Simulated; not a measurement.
# SbS3: what a guessed cell relaxes into

Where does this trial cell of SbS3 go when cell and atoms are let free?

Program: an electronic-structure code. Level of theory: DFT PBE, scalar-relativistic, plane waves, PAW. These are calculated values, not measurements.

1 further run of the same task is left out (it didn't finish). Runs told in other sessions of the task aren't counted.

**1. The system as given**

The structure is hexagonal, space group P6/mmm (No. 191). The conventional cell has a = 4.079 Å, b = 4.079 Å, c = 7.938 Å, α = 90.00°, β = 90.00°, γ = 120.00°. Sb (site symmetry 6/mmm) is surrounded by 6 S at 2.04 Å. Around S (site symmetry mmm) lie 2 Sb at 2.04 Å and 4 S at 2.04 Å.

Structure file:

```cif
data_structure
_symmetry_space_group_name_H-M 'P 1'
_symmetry_Int_Tables_number 1
_cell_length_a 4.0788
_cell_length_b 4.0788
_cell_length_c 7.9385
_cell_angle_alpha 90.000
_cell_angle_beta 90.000
_cell_angle_gamma 120.000
_cell_volume 114.38
loop_
_atom_site_label
_atom_site_type_symbol
_atom_site_fract_x
_atom_site_fract_y
_atom_site_fract_z
_atom_site_occupancy
Sb1 Sb 0.00000 0.00000 0.50000 1
S1 S 0.50000 0.00000 0.50000 1
S2 S 0.00000 0.50000 0.50000 1
S3 S 0.50000 0.50000 0.50000 1
```

The cell is invented: random cell by space group and Wyckoff sites (P6/mmm, No. 191). Its size is a rough estimate.

**2. A first look at the guess**

input.yaml

```yaml
crystal:
  lattice:
    - [4.078844, 0.0, 0.0]
    - [-2.039422, 3.53238253, 0.0]
    - [0.0, 0.0, 7.93846747]
  atoms:
    - { symbol: Sb, position: [0.0, 0.0, 0.5] }
    - { symbol: S, position: [0.5, 0.0, 0.5] }
    - { symbol: S, position: [0.0, 0.5, 0.5] }
    - { symbol: S, position: [0.5, 0.5, 0.5] }
basis:
  ecutwfc: 420
kpoints:
  mp_grid: { grid: [6, 6, 2] }
hamiltonian:
  xc: pbe
scf:
  occupations: { method: gaussian, width: 0.1 }
  lower_state_search: "off"
output:
  forces: true
  stress: true
  eigenvalues: true
```

Run with:

```
> dft run input.yaml --threads 1 --pin off --max-ram 2560MiB --backend cpu --events-out ev --progress --plain --runs-dir out
```

Standard output, cut to the lines that bear on the results:

```text
Warning: RAYON_NUM_THREADS=1 ignored (pool sized by the plan → 1); use --threads N
[...]
Pseudopotentials: kind: paw
Pseudopotential: Sb, paw, valence charge 15, recommended cutoff 420 eV (normal), Sb.paw
Pseudopotential: S, paw, valence charge 6, recommended cutoff 420 eV (normal), S.paw
Functional definition: PBE
[...]
Crystal: 4 atoms, lattice volume = 114.378 Å³
Basis set: ecut = 420 eV, 2211 PW (Γ), exchange–correlation on 60×60×108 points (8 copies of the dense FFT grid, shifted against one another)
Bands: 21, of which v1, the nominal top of the filled ones, is band 17 counted from 1 (16 counted from 0)
Symmetry: 24 space group operations
Space group: P6/mmm (ITA 191), of the structure as read, at distance tolerance 4.9e-5 Å
[...]
SCF converged after 10 iterations
Free energy (F): -9164.723319 eV
[...]
E sigma→0 (E₀):  -9164.708155 eV
Entropy (-TS):   -0.030328 eV (-7.582 meV/atom)
Fermi energy:    6.384586 eV
[...]
--- Forces (eV/Å), atoms counted from 1 ---
  atom   1  Sb    -0.00000000    -0.00000000     0.00000000
  atom   2  S      0.00000000     0.00000000     0.00000000
  atom   3  S     -0.00000000     0.00000000     0.00000000
  atom   4  S      0.00000000     0.00000000     0.00000000
[...]
--- Stress (GPa, compression-positive) ---
      144.056018       0.000000       0.000000
        0.000000     144.056018       0.000000
        0.000000       0.000000      -0.126632
  P = ⅓ Tr σ = 95.9951 GPa (959.951 kbar)
--- Band table (eV; the first three rows and the last of 14) ---
[... band rows left out ...]
[...]
```

Run time: 5.3 s. Hardware: 1 thread of Intel Xeon at 2.50GHz (Skylake/Cascade Lake), shared host; peak memory 0.38 GiB.

From the probe: pressure 96.0 GPa, largest force 0.00 eV/Å, gap on this mesh none (metal). A guess like this is first relaxed loosely on the coarse mesh.

**3. Coarse relaxation**

input.yaml, as its differences from that of step 2:

```diff
@@ -23 +23,6 @@
   eigenvalues: true
+relax:
+  adjacent_minimum: "off"
+  f_tol: 0.04
+  max_steps: 70
+  cell: { stress_tol: 0.4 }
```

Run with:

```
> dft run input.yaml --threads 1 --pin off --max-ram 2560MiB --backend cpu --events-out ev --progress --plain --runs-dir out
```

Standard output:

```text
Warning: RAYON_NUM_THREADS=1 ignored (pool sized by the plan → 1); use --threads N
Engine: dft, x86_64-unknown-linux-gnu
[... 4 set-up lines as earlier in the session ...]
  parameter kappa = 0.804
  parameter beta = 0.06672455060314922
  exchange = pbe_x(kappa = kappa, mu = beta*pi^2/3)
  correlation = pbe_c(beta = beta)
Crystal: 4 atoms, lattice volume = 114.378 Å³
Basis set: ecut = 420 eV, 2211 PW (Γ), exchange–correlation on 60×60×108 points (8 copies of the dense FFT grid, shifted against one another)
Bands: 21, of which v1, the nominal top of the filled ones, is band 17 counted from 1 (16 counted from 0)
[... 2 set-up lines as earlier in the session ...]
k-points: 14 of 72
Non-local potential: Sb, projectors of the file, l = 0: 2, l = 1: 2, l = 2: 2, l = 3: 2
Non-local potential: S, projectors of the file, l = 0: 2, l = 1: 2, l = 2: 2
PAW form: soft (Blöchl's): semilocal exchange-correlation on the pseudo side does not see the compensation charge
PAW one-centre angular grid: Sb, 590 points (default); XC on 64 Gauss nodes
PAW one-centre angular grid: S, 110 points (default); XC on 64 Gauss nodes
Initial density: superposition of atomic densities (neutral atoms: chi_scale 0, normalization atom), corrected by the library's trained network
Initial wavefunctions: pseudopotential atomic-orbital guess
Functional: x = pbe(κ = 0.804, μ = 0.2195149727645171), c = pbe(β = 0.06672455060314922)
SCF iter   1: F=—  HF=-9164.850079 eV  |F-HF|=—  |Δ(HF+E_count)|=         —  Δρ=1.37e-2  dr2=4.32e-1  ethr=1.77e-3  ⟨swp⟩=8.7  Hψ=2101  notcnv=0
preconditioner: auto → LDOS  [metal: Δε(μ)=0.020 eV  Ē_g=11.618 eV  σ=0.100 eV  W_gap=0.11  n_scr=22 (ndim 8)  ℏωp=16.4 eV  f_vac=0.497  D(μ)=3.87/eV (n_scr^D=36)  β→1.0]
SCF iter   2: F=—  HF=-9164.774046 eV  |F-HF|=—  |Δ(HF+E_count)|=   7.60e-2  Δρ=1.05e-2  dr2=1.64e-1  ethr=1.31e-3  ⟨swp⟩=4.0  Hψ=880  notcnv=0  defer=2
SCF iter   3: F=—  HF=-9164.728921 eV  |F-HF|=—  |Δ(HF+E_count)|=   4.51e-2  Δρ=2.76e-3  dr2=2.33e-2  ethr=4.98e-4  ⟨swp⟩=2.4  Hψ=562  notcnv=0  defer=2
SCF iter   4: F=—  HF=-9164.723940 eV  |F-HF|=—  |Δ(HF+E_count)|=   4.98e-3  Δρ=1.23e-3  dr2=3.80e-3  ethr=7.06e-5  ⟨swp⟩=3.0  Hψ=570  notcnv=0  defer=2
SCF iter   5: F=—  HF=-9164.723653 eV  |F-HF|=—  |Δ(HF+E_count)|=   2.87e-4  Δρ=8.26e-4  dr2=1.76e-3  ethr=1.15e-5  ⟨swp⟩=2.1  Hψ=336  notcnv=0  defer=2
SCF iter   6: F=—  HF=-9164.723258 eV  |F-HF|=—  |Δ(HF+E_count)|=   3.96e-4  Δρ=1.54e-4  dr2=4.67e-5  ethr=5.33e-6  ⟨swp⟩=2.2  Hψ=458  notcnv=0  defer=2
SCF iter   7: F=—  HF=-9164.723314 eV  |F-HF|=—  |Δ(HF+E_count)|=   5.68e-5  Δρ=4.68e-5  dr2=6.73e-6  ethr=1.41e-7  ⟨swp⟩=3.0  Hψ=555  notcnv=0  defer=2
SCF iter   8: F=—  HF=-9164.723318 eV  |F-HF|=—  |Δ(HF+E_count)|=   3.76e-6  Δρ=1.52e-5  dr2=2.27e-6  ethr=2.04e-8  ⟨swp⟩=2.7  Hψ=507  notcnv=0  defer=2
SCF iter   9: F=—  HF=-9164.723319 eV  |F-HF|=—  |Δ(HF+E_count)|=   5.71e-7  Δρ=8.31e-6  dr2=1.90e-7  ethr=6.87e-9  ⟨swp⟩=2.3  Hψ=383  notcnv=0  defer=2
iter 10 did not close the SCF: its close was put off until two iterations running show no level that it waits for move by more than its bar (scf_convergence_deferred on its scf_iter line)
SCF iter  10: F=-9164.723319 eV  HF=-9164.723319 eV  |F-HF|=7.75e-10  |Δ(HF+E_count)|=   2.69e-8  Δρ=2.54e-6  dr2=6.00e-9  ethr=3.03e-10  ⟨swp⟩=10.2  Hψ=1687  notcnv=0
iter 11 did not close the SCF: its close was put off until two iterations running show no level that it waits for move by more than its bar (scf_convergence_deferred on its scf_iter line)
SCF iter  11: F=-9164.723319 eV  HF=-9164.723319 eV  |F-HF|=6.77e-10  |Δ(HF+E_count)|=  9.13e-10  Δρ=5.38e-7  dr2=5.19e-10  ethr=1.82e-11  ⟨swp⟩=2.8  Hψ=1068  notcnv=0
SCF iter  12: F=-9164.723319 eV  HF=-9164.723319 eV  |F-HF|=1.27e-11  |Δ(HF+E_count)|=   1.00e-9  Δρ=1.64e-7  dr2=9.46e-11  ethr=1.57e-12  ⟨swp⟩=1.9  Hψ=879  notcnv=0
SCF 1 converged in 12 iterations: F = -9164.723319 eV  dr2 = 9.46e-11
relax step   1: F+E_penalty+E_count = -9164.72331866 eV  Δ(F+E_penalty+E_count) = +0.000e0 eV  max|allowed force component| = 1.808e-31 eV/Å  Δτ_max = 0.0000 Å  P = +95.995 GPa  Ω = 114.378 Å³  (12 SCF iters, dr2 threshold 1.00e-7 eV, accepted)
Crystal: 4 atoms, lattice volume = 125.795 Å³
Basis set: ecut = 420 eV, 2409 PW (Γ), exchange–correlation on 60×60×108 points (8 copies of the dense FFT grid, shifted against one another)
Initial density: handed on by an earlier stage of this run
Initial wavefunctions: those handed on with the density
iter 1 solved again at ethr=2.30e-4 eV; its pass at ethr=3.10e-3 eV (dr2=7.59e-2 eV) is discarded
SCF iter   1: F=—  HF=-9173.275239 eV  |F-HF|=—  |Δ(HF+E_count)|=         —  Δρ=8.37e-3  dr2=7.65e-2  ethr=2.30e-4  ⟨swp⟩=1.1  Hψ=2191  notcnv=0
preconditioner: auto → LDOS  [insulator: Δε(μ)=0.186 eV  Ē_g=11.317 eV  σ=0.100 eV  W_gap=0.81  n_scr=22 (ndim 8)  ℏωp=15.9 eV  f_vac=0.505  D(μ)=2.48/eV (n_scr^D=22)  ε∞_Penn≈3.0  β→1.0]
SCF iter   2: F=—  HF=-9173.269044 eV  |F-HF|=—  |Δ(HF+E_count)|=   6.19e-3  Δρ=1.96e-3  dr2=5.80e-3  ethr=2.30e-4  ⟨swp⟩=2.1  Hψ=487  notcnv=0
SCF iter   3: F=—  HF=-9173.268659 eV  |F-HF|=—  |Δ(HF+E_count)|=   3.85e-4  Δρ=6.53e-4  dr2=5.29e-4  ethr=1.76e-5  ⟨swp⟩=2.4  Hψ=562  notcnv=0
SCF iter   4: F=—  HF=-9173.268503 eV  |F-HF|=—  |Δ(HF+E_count)|=   1.57e-4  Δρ=1.21e-4  dr2=2.89e-5  ethr=1.60e-6  ⟨swp⟩=2.9  Hψ=627  notcnv=0
SCF iter   5: F=—  HF=-9173.268526 eV  |F-HF|=—  |Δ(HF+E_count)|=   2.39e-5  Δρ=1.84e-5  dr2=5.14e-7  ethr=8.76e-8  ⟨swp⟩=2.2  Hψ=550  notcnv=0
SCF iter   6: F=-9173.268526 eV  HF=-9173.268526 eV  |F-HF|=2.00e-8  |Δ(HF+E_count)|=   7.61e-9  Δρ=4.68e-6  dr2=2.92e-8  ethr=1.21e-9  ⟨swp⟩=8.9  Hψ=1607  notcnv=0
SCF 2 converged in 6 iterations: F = -9173.268526 eV  dr2 = 2.92e-8
relax step   2: F+E_penalty+E_count = -9173.26852636 eV  Δ(F+E_penalty+E_count) = -8.545e0 eV  max|allowed force component| = 6.081e-31 eV/Å  Δτ_max = 0.0000 Å  P = +65.250 GPa  Ω = 125.795 Å³  energy of the carried Pulay correction = -7.365e-3 eV  (6 SCF iters, dr2 threshold 4.00e-7 eV, accepted)
Crystal: 4 atoms, lattice volume = 137.774 Å³
Basis set: ecut = 420 eV, 2709 PW (Γ), exchange–correlation on 60×60×108 points (8 copies of the dense FFT grid, shifted against one another)
iter 1 solved again at ethr=6.38e-4 eV; its pass at ethr=3.10e-3 eV (dr2=2.10e-1 eV) is discarded
SCF iter   1: F=—  HF=-9179.226719 eV  |F-HF|=—  |Δ(HF+E_count)|=         —  Δρ=8.74e-3  dr2=2.13e-1  ethr=6.38e-4  ⟨swp⟩=1.1  Hψ=2088  notcnv=0
preconditioner: auto → LDOS  [metal: Δε(μ)=0.041 eV  Ē_g=10.641 eV  σ=0.100 eV  W_gap=0.22  n_scr=22 (ndim 8)  ℏωp=15.2 eV  f_vac=0.507  D(μ)=2.90/eV (n_scr^D=22)  β→1.0]
SCF iter   2: F=—  HF=-9179.145739 eV  |F-HF|=—  |Δ(HF+E_count)|=   8.10e-2  Δρ=2.63e-3  dr2=8.67e-3  ethr=6.38e-4  ⟨swp⟩=2.6  Hψ=561  notcnv=0
SCF iter   3: F=—  HF=-9179.147611 eV  |F-HF|=—  |Δ(HF+E_count)|=   1.87e-3  Δρ=7.31e-4  dr2=8.29e-4  ethr=2.63e-5  ⟨swp⟩=2.0  Hψ=638  notcnv=0  defer=1
SCF iter   4: F=—  HF=-9179.147495 eV  |F-HF|=—  |Δ(HF+E_count)|=   1.16e-4  Δρ=1.94e-4  dr2=7.67e-5  ethr=2.51e-6  ⟨swp⟩=2.0  Hψ=510  notcnv=0  defer=1
SCF iter   5: F=—  HF=-9179.147625 eV  |F-HF|=—  |Δ(HF+E_count)|=   1.30e-4  Δρ=4.64e-5  dr2=3.38e-6  ethr=2.32e-7  ⟨swp⟩=2.6  Hψ=529  notcnv=0  defer=1
SCF iter   6: F=—  HF=-9179.147625 eV  |F-HF|=—  |Δ(HF+E_count)|=   2.05e-7  Δρ=1.50e-5  dr2=4.59e-7  ethr=1.21e-9  ⟨swp⟩=9.5  Hψ=1687  notcnv=0
SCF iter   7: F=-9179.147625 eV  HF=-9179.147625 eV  |F-HF|=3.54e-9  |Δ(HF+E_count)|=   1.53e-8  Δρ=2.71e-6  dr2=7.49e-9  ethr=1.21e-9  ⟨swp⟩=6.7  Hψ=1395  notcnv=0
SCF 3 converged in 7 iterations: F = -9179.147625 eV  dr2 = 7.49e-9
relax step   3: F+E_penalty+E_count = -9179.14762474 eV  Δ(F+E_penalty+E_count) = -5.879e0 eV  max|allowed force component| = 1.593e-28 eV/Å  Δτ_max = 0.0000 Å  P = +41.820 GPa  Ω = 137.774 Å³  energy of the carried Pulay correction = -1.446e-2 eV  (7 SCF iters, dr2 threshold 4.00e-7 eV, accepted)
[... from here on, the SCF cycles and remarks between the steps are left out ...]
relax step   4: F+E_penalty+E_count = -9183.08184856 eV  Δ(F+E_penalty+E_count) = -3.934e0 eV  max|allowed force component| = 3.418e-30 eV/Å  Δτ_max = 0.0000 Å  P = +25.987 GPa  Ω = 150.282 Å³  energy of the carried Pulay correction = -2.129e-2 eV  (6 SCF iters, dr2 threshold 4.00e-7 eV, accepted)
relax step   5: F+E_penalty+E_count = -9185.54856130 eV  Δ(F+E_penalty+E_count) = -2.467e0 eV  max|allowed force component| = 1.085e-30 eV/Å  Δτ_max = 0.0000 Å  P = +14.444 GPa  Ω = 162.922 Å³  energy of the carried Pulay correction = -2.782e-2 eV  (6 SCF iters, dr2 threshold 4.00e-7 eV, accepted)
relax step   6: F+E_penalty+E_count = -9186.88873899 eV  Δ(F+E_penalty+E_count) = -1.340e0 eV  max|allowed force component| = 6.081e-31 eV/Å  Δτ_max = 0.0000 Å  P = +6.641 GPa  Ω = 172.965 Å³  energy of the carried Pulay correction = -3.326e-2 eV  (6 SCF iters, dr2 threshold 4.00e-7 eV, accepted)
relax step   7: F+E_penalty+E_count = -9187.34514513 eV  Δ(F+E_penalty+E_count) = -4.564e-1 eV  max|allowed force component| = 2.498e-30 eV/Å  Δτ_max = 0.0000 Å  P = +0.700 GPa  Ω = 178.192 Å³  energy of the carried Pulay correction = -3.696e-2 eV  (8 SCF iters, dr2 threshold 4.00e-7 eV, accepted)
relax step   8: F+E_penalty+E_count = -9187.37722372 eV  Δ(F+E_penalty+E_count) = -3.208e-2 eV  max|allowed force component| = 9.956e-29 eV/Å  Δτ_max = 0.0000 Å  P = +0.338 GPa  Ω = 169.790 Å³  energy of the carried Pulay correction = -3.473e-2 eV  (5 SCF iters, dr2 threshold 4.00e-7 eV, accepted)
relax step   9: F+E_penalty+E_count = -9187.40110879 eV  Δ(F+E_penalty+E_count) = -2.389e-2 eV  max|allowed force component| = 2.419e-29 eV/Å  Δτ_max = 0.0000 Å  P = -0.078 GPa  Ω = 161.415 Å³  energy of the carried Pulay correction = -3.226e-2 eV  (5 SCF iters, dr2 threshold 4.00e-7 eV, accepted)
relax step  10: F+E_penalty+E_count = -9187.42015418 eV  Δ(F+E_penalty+E_count) = -1.905e-2 eV  max|allowed force component| = 1.249e-30 eV/Å  Δτ_max = 0.0000 Å  P = -0.206 GPa  Ω = 152.312 Å³  energy of the carried Pulay correction = -2.918e-2 eV  (7 SCF iters, accepted)
relax step  11: F+E_penalty+E_count = -9187.43719793 eV  Δ(F+E_penalty+E_count) = -1.704e-2 eV  max|allowed force component| = 1.315e-29 eV/Å  Δτ_max = 0.0000 Å  P = -0.171 GPa  Ω = 142.951 Å³  energy of the carried Pulay correction = -2.562e-2 eV  (7 SCF iters, accepted)
relax step  12: F+E_penalty+E_count = -9187.45208211 eV  Δ(F+E_penalty+E_count) = -1.488e-2 eV  max|allowed force component| = 2.630e-30 eV/Å  Δτ_max = 0.0000 Å  P = -0.096 GPa  Ω = 133.511 Å³  energy of the carried Pulay correction = -2.165e-2 eV  (7 SCF iters, accepted)
relax step  13: F+E_penalty+E_count = -9187.83915713 eV  Δ(F+E_penalty+E_count) = -3.871e-1 eV  max|allowed force component| = 3.418e-30 eV/Å  Δτ_max = 0.0000 Å  P = +3.180 GPa  Ω = 133.511 Å³  stress off target by 4.77e0 GPa  SCF on the basis re-selected at this cell (its energy is not comparable with the rows above)  (7 SCF iters)
relax step  14: F+E_penalty+E_count = -9187.92788104 eV  Δ(F+E_penalty+E_count) = -8.872e-2 eV  max|allowed force component| = 1.019e-30 eV/Å  Δτ_max = 0.0000 Å  P = -0.457 GPa  Ω = 135.782 Å³  energy of the carried Pulay correction = -2.932e-4 eV  (6 SCF iters, dr2 threshold 4.00e-7 eV, accepted)
relax step  15: F+E_penalty+E_count = -9187.93180438 eV  Δ(F+E_penalty+E_count) = -3.923e-3 eV  max|allowed force component| = 6.738e-31 eV/Å  Δτ_max = 0.0000 Å  P = -0.048 GPa  Ω = 144.841 Å³  energy of the carried Pulay correction = -1.186e-3 eV  (5 SCF iters, dr2 threshold 4.00e-7 eV, accepted)
Basis set: ecut = 420 eV, 2797 PW (Γ), exchange–correlation on 80×80×80 points (8 copies of the dense FFT grid, shifted against one another)
iter 1 solved again at ethr=2.09e-7 eV; its pass at ethr=3.10e-3 eV (dr2=6.90e-5 eV) is discarded
SCF iter   1: F=—  HF=-9187.932558 eV  |F-HF|=—  |Δ(HF+E_count)|=         —  Δρ=4.06e-5  dr2=5.62e-7  ethr=2.09e-7  ⟨swp⟩=3.8  Hψ=2415  notcnv=0
preconditioner: auto → LDOS  [insulator: Δε(μ)=0.103 eV  Ē_g=8.007 eV  σ=0.100 eV  W_gap=0.52  n_scr=20 (ndim 8)  ℏωp=14.8 eV  f_vac=0.316  D(μ)=1.68/eV (n_scr^D=8)  ε∞_Penn≈4.4  β→1.0]
SCF iter   2: F=—  HF=-9187.932620 eV  |F-HF|=—  |Δ(HF+E_count)|=   6.22e-5  Δρ=1.09e-5  dr2=1.61e-7  ethr=1.70e-9  ⟨swp⟩=2.5  Hψ=550  notcnv=0
SCF iter   3: F=—  HF=-9187.932620 eV  |F-HF|=—  |Δ(HF+E_count)|=   4.62e-8  Δρ=2.70e-6  dr2=1.73e-8  ethr=4.89e-10  ⟨swp⟩=2.0  Hψ=508  notcnv=0
SCF iter   4: F=-9187.932620 eV  HF=-9187.932620 eV  |F-HF|=9.09e-10  |Δ(HF+E_count)|=   9.67e-9  Δρ=8.01e-7  dr2=1.07e-9  ethr=7.76e-12  ⟨swp⟩=4.9  Hψ=1463  notcnv=0
SCF 16 converged in 4 iterations: F = -9187.932620 eV  dr2 = 1.07e-9
relax step  16: F+E_penalty+E_count = -9187.93262009 eV  Δ(F+E_penalty+E_count) = -8.157e-4 eV  max|allowed force component| = 1.109e-30 eV/Å  Δτ_max = 0.0000 Å  P = -0.059 GPa  Ω = 144.841 Å³  stress off target by 9.38e-2 GPa  SCF on the basis re-selected at this cell (its energy is not comparable with the rows above)  (4 SCF iters)
basis re-selected at this cell: Δ(F+E_penalty+E_count) = -8.157e-4 eV, ΔP = -0.011 GPa vs the last step (what re-selecting the basis moved, of the pressure what is left beyond the Pulay correction that the steps carried, after the strain that the cell walked since its last selection, with what the two solves' SCF thresholds leave and, on support functions, any second-order correction that the steps lacked; it is no measure of the basis error at this ecutwfc). The dense FFT grid was sized anew with the basis: this SCF ran on 40×40×40 points, the steps before it on 36×36×40, so part of this shift can come from that change (see relax.cell in the input reference). This SCF's stress stands 9.38e-2 GPa from its target on what of the cell is left free (relax.cell.stress_tol is 4.00e-1 GPa) and its largest allowed force component is 1.11e-30 eV/Å (relax.f_tol is 4.00e-2 eV/Å): within both
SCF converged after 4 iterations
Free energy (F): -9187.932620 eV
Harris-Foulkes:  -9187.932620 eV  (|F-HF|=9.09e-10)
Internal energy: -9187.924223 eV  (E = F + TS)
E sigma→0 (E₀):  -9187.928422 eV
Entropy (-TS):   -0.008397 eV (-2.099 meV/atom)
Fermi energy:    2.521501 eV
--- Per-component energies (eV) ---
  E_band       = -350.014801
  E_kinetic    = 518.540982
  E_local      = -3338.700642  (includes V_loc(G=0)·N_el)
  E_nonlocal   = 448.533254
  E_hartree    = 1440.131268
  E_xc         = -425.684355
  E_vxc        = -352.914959  (∫ρ·V_xc dr)
  E_paw        = -6373.997422  (= ΣΔE_a)
  E_vpaw       = -505.737106  (= ΣTr[D̂ρ^β])
  E_aug_tail   = 0.000003  (compensation charges beyond the density's cutoff)
  E_ewald      = -1456.747312
  E_smearing   = -0.008397  (= −TS)
  E_closure    = 0.000000  (closes the sum)
  Σ components = -9187.932620   (vs F -9187.932620, Δ=0.00e0)
--- Forces (eV/Å), atoms counted from 1 ---
  atom   1  Sb    -0.00000000     0.00000000     0.00000000
  atom   2  S      0.00000000    -0.00000000     0.00000000
  atom   3  S     -0.00000000     0.00000000     0.00000000
  atom   4  S     -0.00000000    -0.00000000     0.00000000
  max |Σ_I F_I| component: 9.70e-31 eV/Å
--- Stress (GPa, compression-positive) ---
       -0.093760       0.000000       0.000000
        0.000000      -0.093760       0.000000
        0.000000       0.000000       0.009133
  P = ⅓ Tr σ = -0.0595 GPa (-0.595 kbar)
--- Band table (eV; the first three rows and the last of 14) ---
  k-point 0: bands = ["-27.3223", "-27.2951", "-27.2951", "-27.2774", "-27.2774", "-12.3626", "-8.6471", "-8.6471", "-5.3348", "-3.8890", "-3.8890", "-3.5567", "-1.3893", "1.8015", "1.8015", "3.1755", "3.4126", "4.7437", "4.7437", "5.7435", "8.5924"]
  k-point 1: bands = ["-27.3222", "-27.2952", "-27.2952", "-27.2774", "-27.2774", "-12.3575", "-8.6446", "-8.6446", "-5.3182", "-3.8824", "-3.8824", "-3.5517", "-1.5857", "1.7390", "1.7390", "3.1553", "3.1768", "4.7465", "4.7465", "8.0453", "8.0453"]
  k-point 2: bands = ["-27.3221", "-27.2952", "-27.2952", "-27.2774", "-27.2772", "-12.2070", "-9.0602", "-8.7398", "-6.0422", "-3.5106", "-3.1508", "-2.5624", "-1.2334", "1.5317", "1.7699", "2.6234", "3.1572", "3.8281", "4.5876", "5.9222", "7.6263"]
  k-point 13: bands = ["-27.3215", "-27.2952", "-27.2952", "-27.2767", "-27.2767", "-10.7766", "-10.7766", "-9.8037", "-6.2324", "-1.7515", "-1.7515", "0.1045", "0.1045", "0.4091", "1.1931", "1.1931", "1.8977", "2.9670", "3.0904", "4.8385", "4.8385"]
--- Relaxed structure (14 steps of the walk, 14 accepted, 2 SCFs on fresh bases) ---
  F+E_penalty+E_count = -9187.93262009 eV   max|allowed force component| = 1.109e-30 eV/Å   (the final SCF, on the basis selected at the relaxed cell)
  cell:  # Å, volume = 144.8415 Å³
    - [5.447972563274109, 8.091587874537906e-34, 0.0]
    - [-2.7239862816370546, 4.718082638916003, 0.0]
    - [0.0, 0.0, 5.63498051615733]
  atoms:
    - { symbol: Sb, position: [-4.8409534173717845e-37, 1.0415334374372374e-36, 0.49999999999999994] }
    - { symbol: S, position: [0.5, 7.953848908806584e-37, 0.49999999999999994] }
    - { symbol: S, position: [0.0, 0.5, 0.49999999999999994] }
    - { symbol: S, position: [0.5, 0.5, 0.49999999999999994] }
```

Run time: 80 s. Hardware: 1 thread of Intel Xeon at 2.50GHz (Skylake/Cascade Lake), shared host; peak memory 0.42 GiB.

Step by step:

```csv
step,energy from step 1 (eV/cell),largest force component (eV/Å),pressure (GPa),volume (Å³)
1,0.0000,0.0000,96.00,114.38
2,-8.5452,0.0000,65.25,125.79
3,-14.4243,0.0000,41.82,137.77
4,-18.3585,0.0000,25.99,150.28
5,-20.8252,0.0000,14.44,162.92
6,-22.1654,0.0000,6.64,172.97
7,-22.6218,0.0000,0.70,178.19
8,-22.6539,0.0000,0.34,169.79
9,-22.6778,0.0000,-0.08,161.42
10,-22.6968,0.0000,-0.21,152.31
11,-22.7139,0.0000,-0.17,142.95
12,-22.7288,0.0000,-0.10,133.51
13,-23.1158,0.0000,3.18,133.51
14,-23.2046,0.0000,-0.46,135.78
15,-23.2085,0.0000,-0.05,144.84
16,-23.2093,0.0000,-0.06,144.84
```

Step 1 is the start. Steps 13, 16 each repeat the geometry before them on a plane-wave basis chosen anew, so the energy can jump there without any move.

|  | before | after | change |
| --- | --- | --- | --- |
| a (Å) | 4.079 | 5.448 | +33.6 % |
| b (Å) | 4.079 | 5.448 | +33.6 % |
| c (Å) | 7.938 | 5.635 | -29.0 % |
| volume (Å³/atom) | 28.59 | 36.21 | +26.6 % |
| shortest distance (Å) | 2.039 | 2.724 | +33.6 % |
| space group (0.01 Å) | P6/mmm | P6/mmm | same |


Forces and stress were held to the start's 24 operations: a distortion of lower symmetry was not tested.

[end of part 1 of 3]
